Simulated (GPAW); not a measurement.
Crystal: TaTl.

```
CELL_PARAMETERS angstrom
3.62212 0.00000 0.00000
0.00000 3.62212 0.00000
0.00000 0.00000 3.62212
ATOMIC_POSITIONS crystal
Ta 0.00000 0.00000 0.00000
Tl 0.50000 0.50000 0.50000
```

The cell was built by a generator and needn't be a form met in nature.

- Program: GPAW 26.7.0
- Task: relaxation of cell and atoms
- Functional: LDA
- Potentials or basis: the program's PAW data sets (release 1.2.1) made for this functional
- Cutoff: 600 eV
- Basis: pw
- k mesh: 5 × 5 × 5
- Occupations: fermi-dirac, width 0.05 eV
- Spin: no spin polarisation

At the start: pressure -20.3 GPa; volume 23.76 Å³/atom.

Question: How do energy, volume and symmetry change on relaxing?

Answer: Over 6 steps the energy falls by 373.2 meV/atom and the volume is 19.00 Å³/atom (-20.0 %); space group Pm-3m (No. 221, to 0.05 Å).

Step by step:
```csv
step,energy change (eV),largest force (eV/Å),pressure (GPa),volume (Å³)
1,0.0000,0.0000,-20.27,47.52
2,-0.3469,0.0000,-16.91,44.56
3,-0.6407,0.0000,13.29,35.37
4,-0.7420,0.0000,-2.50,38.65
5,-0.7464,0.0000,-0.24,38.07
6,-0.7463,0.0000,0.01,38.01
```

Final structure:
```
Ta Tl
1.0
     3.36221    0.00000    0.00000
     0.00000    3.36221    0.00000
     0.00000    0.00000    3.36221
Ta Tl
1 1
Direct
  0.00000 0.00000 0.00000
  0.50000 0.50000 0.50000
```

Caveat: the real-space grid changes only in steps as the cell moves; the volume moved by over 15 % at a fixed basis, so the end points are rough.

Cost: the LDA cell relaxation behind this (2 atoms in its input) needed 28 s of wall time on one thread of Arm Neoverse V2. The host was shared, so the time is rough.
